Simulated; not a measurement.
# Ga48N47: the cost of one run

Program: an electronic-structure code, PAW, plane waves. These are calculated values, not measurements.

### Step 1. The system as built

95 atoms (48 Ga, 47 N); a = 9.548 Å, b = 11.025 Å, c = 10.371 Å, α = 90.00°, β = 90.00°, γ = 90.00°. All atoms were shaken off their sites by about 0.02 Å along each axis. Defect site 1: (0.500, 0.583, 0.438).

Plan of the steps: (2) PBEsol relaxation at the single k point (¼, ¼, ¼), on 1 × NVIDIA H100 80GB HBM3 with 4 threads of AMD EPYC 7R13; (3) HSE06 single point at the single k point (¼, ¼, ¼), on 1 × NVIDIA H100 80GB HBM3 with 4 threads of AMD EPYC 7R13; (4) PBEsol band at the single k point (¼, ¼, ¼), on 1 × NVIDIA H100 80GB HBM3 with 4 threads of AMD EPYC 7R13; (5) HSE06 single point at the single k point (¼, ¼, ¼), on 1 × NVIDIA H100 80GB HBM3 with 4 threads of AMD EPYC 7R13.

### Step 2. Relaxation of the positions (PBEsol)

The input, in.yaml:

```yaml
crystal:
  lattice:
    - [9.548238, 0.000000, 0.000000]
    - [0.000000, 11.025355, 0.000000]
    - [0.000000, 0.000000, 10.371236]
  atoms:
    - { symbol: Ga, position: [0.168157, 0.082687, 0.250931] }
    - { symbol: Ga, position: [0.166943, 0.080861, 0.747745] }
    - { symbol: Ga, position: [0.999233, 0.332490, 0.251426] }
    - { symbol: Ga, position: [0.995908, 0.330236, 0.748319] }
    - { symbol: Ga, position: [0.500059, 0.084352, 0.251690] }
    - { symbol: Ga, position: [0.497802, 0.087273, 0.751093] }
    - { symbol: Ga, position: [0.332067, 0.334465, 0.253101] }
    - { symbol: Ga, position: [0.330489, 0.334829, 0.746848] }
    - { symbol: Ga, position: [0.165740, 0.583345, 0.245705] }
    - { symbol: Ga, position: [0.166724, 0.584373, 0.749127] }
    - { symbol: Ga, position: [0.998652, 0.832483, 0.246606] }
    - { symbol: Ga, position: [0.995657, 0.834176, 0.752470] }
    - { symbol: Ga, position: [0.829303, 0.082271, 0.246382] }
    - { symbol: Ga, position: [0.831528, 0.080145, 0.752004] }
    - { symbol: Ga, position: [0.667661, 0.335170, 0.249143] }
    - { symbol: Ga, position: [0.666653, 0.332168, 0.748044] }
    - { symbol: Ga, position: [0.501240, 0.584292, 0.249553] }
    - { symbol: Ga, position: [0.500401, 0.583467, 0.749542] }
    - { symbol: Ga, position: [0.334102, 0.831556, 0.252489] }
    - { symbol: Ga, position: [0.334178, 0.834877, 0.748417] }
    - { symbol: Ga, position: [0.832762, 0.584136, 0.250229] }
    - { symbol: Ga, position: [0.827064, 0.586981, 0.750328] }
    - { symbol: Ga, position: [0.668828, 0.833942, 0.250747] }
    - { symbol: Ga, position: [0.666580, 0.834991, 0.746083] }
    - { symbol: Ga, position: [0.000307, 0.166664, 0.500633] }
    - { symbol: Ga, position: [0.002440, 0.164313, 0.003831] }
    - { symbol: Ga, position: [0.330612, 0.166073, 0.497221] }
    - { symbol: Ga, position: [0.332718, 0.163457, 0.997331] }
    - { symbol: Ga, position: [0.164911, 0.416839, 0.501404] }
    - { symbol: Ga, position: [0.168435, 0.416187, 0.002224] }
    - { symbol: Ga, position: [0.997085, 0.665245, 0.498828] }
    - { symbol: Ga, position: [0.999174, 0.668720, 0.997079] }
    - { symbol: Ga, position: [0.663927, 0.166768, 0.501727] }
    - { symbol: Ga, position: [0.666487, 0.166920, 0.999384] }
    - { symbol: Ga, position: [0.499018, 0.414830, 0.502085] }
    - { symbol: Ga, position: [0.499186, 0.417444, 0.000813] }
    - { symbol: Ga, position: [0.336034, 0.663920, 0.503795] }
    - { symbol: Ga, position: [0.335993, 0.669902, 0.000534] }
    - { symbol: Ga, position: [0.169203, 0.915144, 0.499037] }
    - { symbol: Ga, position: [0.164971, 0.915693, 0.998961] }
    - { symbol: Ga, position: [0.831380, 0.418224, 0.501462] }
    - { symbol: Ga, position: [0.831890, 0.417264, 0.995120] }
    - { symbol: Ga, position: [0.670344, 0.666455, 0.501122] }
    - { symbol: Ga, position: [0.668277, 0.668264, 0.999336] }
    - { symbol: Ga, position: [0.499168, 0.914964, 0.504441] }
    - { symbol: Ga, position: [0.496634, 0.915426, 0.998935] }
    - { symbol: Ga, position: [0.828670, 0.912461, 0.500691] }
    - { symbol: Ga, position: [0.832421, 0.915797, 0.997341] }
    - { symbol: N, position: [0.999678, 0.165869, 0.187838] }
    - { symbol: N, position: [0.999422, 0.170220, 0.689545] }
    - { symbol: N, position: [0.335368, 0.163816, 0.190433] }
    - { symbol: N, position: [0.331553, 0.166685, 0.689366] }
    - { symbol: N, position: [0.165530, 0.416070, 0.190269] }
    - { symbol: N, position: [0.168864, 0.415092, 0.690044] }
    - { symbol: N, position: [0.000449, 0.668392, 0.186821] }
    - { symbol: N, position: [0.999474, 0.666563, 0.688715] }
    - { symbol: N, position: [0.666444, 0.168003, 0.191100] }
    - { symbol: N, position: [0.667768, 0.166518, 0.686885] }
    - { symbol: N, position: [0.501549, 0.417818, 0.189072] }
    - { symbol: N, position: [0.500787, 0.416329, 0.687696] }
    - { symbol: N, position: [0.329374, 0.665365, 0.183410] }
    - { symbol: N, position: [0.333105, 0.664737, 0.686027] }
    - { symbol: N, position: [0.170340, 0.918311, 0.184885] }
    - { symbol: N, position: [0.163936, 0.915141, 0.691325] }
    - { symbol: N, position: [0.830506, 0.416938, 0.185690] }
    - { symbol: N, position: [0.835065, 0.415362, 0.688210] }
    - { symbol: N, position: [0.663371, 0.667449, 0.190854] }
    - { symbol: N, position: [0.668705, 0.669623, 0.687931] }
    - { symbol: N, position: [0.502179, 0.915492, 0.187640] }
    - { symbol: N, position: [0.500915, 0.917682, 0.689358] }
    - { symbol: N, position: [0.835543, 0.913258, 0.186074] }
    - { symbol: N, position: [0.835917, 0.917450, 0.689613] }
    - { symbol: N, position: [0.166666, 0.086470, 0.438884] }
    - { symbol: N, position: [0.169711, 0.080460, 0.938241] }
    - { symbol: N, position: [0.000826, 0.334626, 0.433789] }
    - { symbol: N, position: [0.001147, 0.335381, 0.938847] }
    - { symbol: N, position: [0.496059, 0.084881, 0.442035] }
    - { symbol: N, position: [0.499102, 0.079438, 0.937758] }
    - { symbol: N, position: [0.335718, 0.329800, 0.438980] }
    - { symbol: N, position: [0.333948, 0.334145, 0.938007] }
    - { symbol: N, position: [0.165379, 0.581388, 0.438186] }
    - { symbol: N, position: [0.166753, 0.584892, 0.936175] }
    - { symbol: N, position: [0.003396, 0.832206, 0.439184] }
    - { symbol: N, position: [0.005846, 0.833144, 0.939460] }
    - { symbol: N, position: [0.831218, 0.081704, 0.437847] }
    - { symbol: N, position: [0.835381, 0.080523, 0.938860] }
    - { symbol: N, position: [0.661426, 0.331880, 0.438862] }
    - { symbol: N, position: [0.666991, 0.330362, 0.937520] }
    - { symbol: N, position: [0.503759, 0.585261, 0.940828] }
    - { symbol: N, position: [0.332582, 0.834176, 0.438061] }
    - { symbol: N, position: [0.333661, 0.833651, 0.940971] }
    - { symbol: N, position: [0.830578, 0.583299, 0.440975] }
    - { symbol: N, position: [0.834804, 0.583390, 0.938427] }
    - { symbol: N, position: [0.669581, 0.833426, 0.438367] }
    - { symbol: N, position: [0.665962, 0.834792, 0.937214] }
  symmetry: { detect: false }
kpoints:
  mp_grid: { grid: [1, 1, 1], shift: [0.25, 0.25, 0.25] }
hamiltonian:
  xc: pbesol
total_charge: 3
scf:
  occupations: { method: fermi_dirac, width: 0.01 }
relax:
  f_tol: 0.03
  max_steps: 80
  escape_saddle: false
  adjacent_minimum: "off"
output:
  forces: true
  eigenvalues: true
  populations: true
  charged_corrections: { epsilon: 9.5 }
  write_density: true
  write_potential: true
  elf: true
  volumetric_format: npy
```

Launch:

```bash
dft run in.yaml --threads 4 --pin off --max-ram 42750MiB --runs-dir r --events-out ev --progress --plain --backend cuda --devices 0, --max-vram 37GiB
```

**Question.** How long does this run take on 1 × NVIDIA H100 80GB HBM3 with 4 threads of AMD EPYC 7R13, shared host, and how much memory does it need?

About 12 s, with a peak of 1.3 GiB on the host.
